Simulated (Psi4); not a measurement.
# [FGeH2]− (SMILES [F][GeH2-]), step by step

We compute a geometry optimisation (r2SCAN/6-311G**), then vibrational wavenumbers of [FGeH2]−. Input form: an ASE script.

The results are computed with Psi4 1.11.

## (1) Starting point

The species is [FGeH2]− (4 atoms), typed as a singlet with charge -1. As SMILES, `[F][GeH2-]`. Geometry: a GFN2-xTB relaxation, a rough one for these elements and not checked as a minimum. The run starts from this shape.


## (2) A geometry optimisation at r2SCAN/6-311G(d,p) (density fitting) (run 1)

fgeh2.xyz

```xyz
4
FGeH2
F      0.083660    -0.585730     1.616660
Ge     0.551710    -0.433670    -0.262640
H     -1.254550    -0.490040    -0.992470
H      0.619180     1.509430    -0.361540
```

run.py

```python
import numpy as np
from ase.calculators.psi4 import Psi4
from ase.io import read
from ase.optimize import LBFGS

mol = read('fgeh2.xyz')
calc = Psi4(atoms=mol, method='r2scan', basis='6-311G**', memory='1600MB', num_threads=1, charge=-1, multiplicity=1, label='fgeh2')
mol.calc = calc

opt = LBFGS(mol)
done = opt.run(fmax=0.01, steps=60)
print('converged:', done)
for s, p in zip(mol.symbols, mol.positions):
    print(f'{s:2s} {p[0]:12.6f} {p[1]:12.6f} {p[2]:12.6f}')
```

Command:

```
$ python run.py
```

fgeh2.dat, shortened:

```text
[...]
  Running in c1 symmetry.
[...]
  Nuclear repulsion =  106.768685535716045
[...]
  Multiplicity = 1
[...]
  Nalpha       = 22
  Nbeta        = 22
[...]
    Number of basis functions: 74
[...]
   @DF-RKS iter   1: -2176.02539381638599   -1.50205e+00   4.77907e-02 DIIS/ADIIS
[...]
   @DF-RKS iter  13: -2178.02703646692089   -9.09495e-13   1.34884e-09 DIIS
[...]
    Orbital Energies [Eh]
    ---------------------
    Doubly Occupied:
       1A   -397.879252     2A    -49.334426     3A    -43.825548
       4A    -43.824639     5A    -43.823744     6A    -24.177684
       7A     -5.908477     8A     -4.063494     9A     -4.059687
      10A     -4.056154    11A     -0.884839    12A     -0.870382
      13A     -0.867820    14A     -0.865717    15A     -0.863870
      16A     -0.818153    17A     -0.258406    18A     -0.127271
      19A     -0.110572    20A     -0.096701    21A     -0.045456
      22A      0.026750
[...]
  @DF-RKS Final Energy: -2178.02703646692089
   => Energetics <=
    Nuclear Repulsion Energy =            106.7686855357160454
    One-Electron Energy =               -3259.9345083399762188
    Two-Electron Energy =                1065.5825307536060791
    DFT Exchange-Correlation Energy =     -90.4437444162666253
    Empirical Dispersion Energy =           0.0000000000000000
    VV10 Nonlocal Energy =                  0.0000000000000000
    Total Energy =                      -2178.0270364669208902
[...]
 Multipole Moments:
 ------------------------------------------------------------------------------------
     Multipole            Electronic (a.u.)      Nuclear  (a.u.)        Total (a.u.)
 ------------------------------------------------------------------------------------
 L = 1.  Multiply by 2.5417464519 to convert [e a0] to [Debye]
 Dipole X            :          2.1721766           -1.8799777            0.2921989
 Dipole Y            :         -1.7272141            1.5291038           -0.1981103
 Dipole Z            :         -0.9754462            0.7358224           -0.2396238
 Magnitude           :                                                    0.4266702
[...]
  -Total Gradient:
     Atom            X                  Y                   Z
    ------   -----------------  -----------------  -----------------
       1        0.000044686341    -0.000028858649    -0.000045478606
       2       -0.000065011838     0.000083619204    -0.000005874825
       3       -0.000076016843     0.000080792117    -0.000012497983
       4       -0.000081164750     0.000055791439    -0.000015662297
[...]
```

On the terminal:

```text
Step     Time          Energy          fmax
LBFGS:    0 18:00:16   -59266.384530        2.263781
LBFGS:    1 18:00:20   -59266.551652        1.784553
LBFGS:    2 18:00:24   -59266.897817        2.571895
LBFGS:    3 18:00:28   -59266.988404        0.981763
LBFGS:    4 18:00:32   -59267.031181        0.634472
LBFGS:    5 18:00:36   -59267.087537        0.730564
LBFGS:    6 18:00:40   -59267.104047        0.650329
LBFGS:    7 18:00:44   -59267.127677        0.394131
LBFGS:    8 18:00:49   -59267.132240        0.149138
LBFGS:    9 18:00:53   -59267.132991        0.071689
LBFGS:   10 18:00:57   -59267.133244        0.078935
LBFGS:   11 18:01:01   -59267.134008        0.078904
LBFGS:   12 18:01:05   -59267.134382        0.057712
LBFGS:   13 18:01:09   -59267.134469        0.020395
LBFGS:   14 18:01:13   -59267.134461        0.005740
converged: True
F      0.067264    -0.534458     1.498659
Ge     0.487968    -0.362222    -0.301256
H     -1.043737    -0.376676    -0.855263
H      0.494924     1.266125    -0.338451
```

Wall time 63 s (1 thread of Intel Xeon 6975P-C (Granite Rapids), shared host); peak memory 0.81 GiB.

The path in brief:

```csv
step,energy from the first frame kept (eV),largest force (eV/Å)
0,0.0000,2.2638
1,-0.1671,1.7846
2,-0.5133,2.5719
3,-0.6039,0.9818
4,-0.6467,0.6345
5,-0.7030,0.7306
6,-0.7195,0.6503
7,-0.7431,0.3941
8,-0.7477,0.1491
9,-0.7485,0.0717
10,-0.7487,0.0789
11,-0.7495,0.0789
12,-0.7499,0.0577
13,-0.7499,0.0204
14,-0.7499,0.0057
```

After the run. Bond lengths: F1–Ge2 1.856 Å, Ge2–H3 1.629 Å, Ge2–H4 1.629 Å. Angles: F1–Ge2–H3 96.7°, F1–Ge2–H4 96.7°, H3–Ge2–H4 90.3°.

## (3) The harmonic vibrations at r2SCAN/6-311G(d,p) (density fitting) (run 2)

run.py

```python
import numpy as np
from ase.calculators.psi4 import Psi4
from ase import Atoms
from ase.vibrations import Vibrations

atoms = Atoms(['F', 'Ge', 'H', 'H'], positions=[
    [0.119259, -0.598972, 1.550641],
    [0.539963, -0.426736, -0.249275],
    [-0.991742, -0.441190, -0.803282],
    [0.546920, 1.201611, -0.286470],
])
calc = Psi4(atoms=atoms, method='r2scan', basis='6-311G**', memory='1600MB', num_threads=1, charge=-1, multiplicity=1, label='psi4-calc', reference='rks')
atoms.calc = calc

vib = Vibrations(atoms, delta=0.02)
vib.run()
vib.summary()
```

Command:

```
$ python run.py
```

psi4-calc.dat, shortened:

```text
[...]
  Running in c1 symmetry.
[...]
  Nuclear repulsion =  106.780245565291779
[...]
  Multiplicity = 1
[...]
  Nalpha       = 22
  Nbeta        = 22
[...]
    Number of basis functions: 74
[...]
   @DF-RKS iter   1: -2176.02562362170784   -1.50208e+00   4.77897e-02 DIIS/ADIIS
[...]
   @DF-RKS iter  13: -2178.02702432251726   -3.63798e-12   3.19544e-09 DIIS
[...]
  @DF-RKS Final Energy: -2178.02702432251726
   => Energetics <=
    Nuclear Repulsion Energy =            106.7802455652917786
    One-Electron Energy =               -3259.9639728771953742
    Two-Electron Energy =                1065.6007995056813797
    DFT Exchange-Correlation Energy =     -90.4440965162951898
    Empirical Dispersion Energy =           0.0000000000000000
    VV10 Nonlocal Energy =                  0.0000000000000000
    Total Energy =                      -2178.0270243225172635
[...]
 Multipole Moments:
 ------------------------------------------------------------------------------------
     Multipole            Electronic (a.u.)      Nuclear  (a.u.)        Total (a.u.)
 ------------------------------------------------------------------------------------
 L = 1.  Multiply by 2.5417464519 to convert [e a0] to [Debye]
 Dipole X            :          2.1728054           -1.8799778            0.2928276
 Dipole Y            :         -1.7285521            1.5291044           -0.1994477
 Dipole Z            :         -1.0035023            0.7563639           -0.2471384
 Magnitude           :                                                    0.4319778
[...]
  -Total Gradient:
     Atom            X                  Y                   Z
    ------   -----------------  -----------------  -----------------
       1        0.000043665863     0.000536984777    -0.000116631397
       2       -0.000048594472    -0.000381498640    -0.000629384720
       3       -0.000066765847    -0.000050383669     0.000017613241
       4       -0.000101418215     0.000085012141     0.000650237069
[...]
```

On the terminal:

```text
---------------------
  #    meV     cm^-1
---------------------
  0    1.4i     11.1i
  1    1.1i      8.5i
  2    0.5i      3.7i
  3    0.3i      2.2i
  4    1.0       7.8
  5    3.7      30.2
  6   65.0     524.3
  7   83.9     676.5
  8   89.9     724.9
  9  110.5     891.2
 10  209.5    1689.4
 11  209.5    1690.1
---------------------
Zero-point energy: 0.386 eV
```

Wall time 1.7 min (1 thread of Intel Xeon 6975P-C (Granite Rapids), shared host); peak memory 0.98 GiB.

## (4) Summary of results

| quantity | value |
| --- | --- |
| run 1, r2SCAN/6-311G**: total energy at the end | -2178.02704 Eh |
| run 1, r2SCAN/6-311G**: HOMO energy | 0.73 eV |
| run 1, r2SCAN/6-311G**: LUMO energy | 4.94 eV |
| run 1, r2SCAN/6-311G**: HOMO–LUMO gap | 4.22 eV |

What this shows: The HOMO of this anion lies above zero, so its frontier levels hang on the basis. The optimisation (run 1, r2SCAN/6-311G**) took 14 steps and changed the energy by -0.750 eV. The HOMO (run 1, r2SCAN/6-311G**) lies at positive energy, 0.73 eV, as semi-local functionals often give for anions: either the electron is unbound or self-interaction and a compact basis push the level up; values depend on the basis. The HOMO (run 2, r2SCAN/6-311G**) lies at positive energy, 0.73 eV, as semi-local functionals often give for anions: either the electron is unbound or self-interaction and a compact basis push the level up; values depend on the basis.
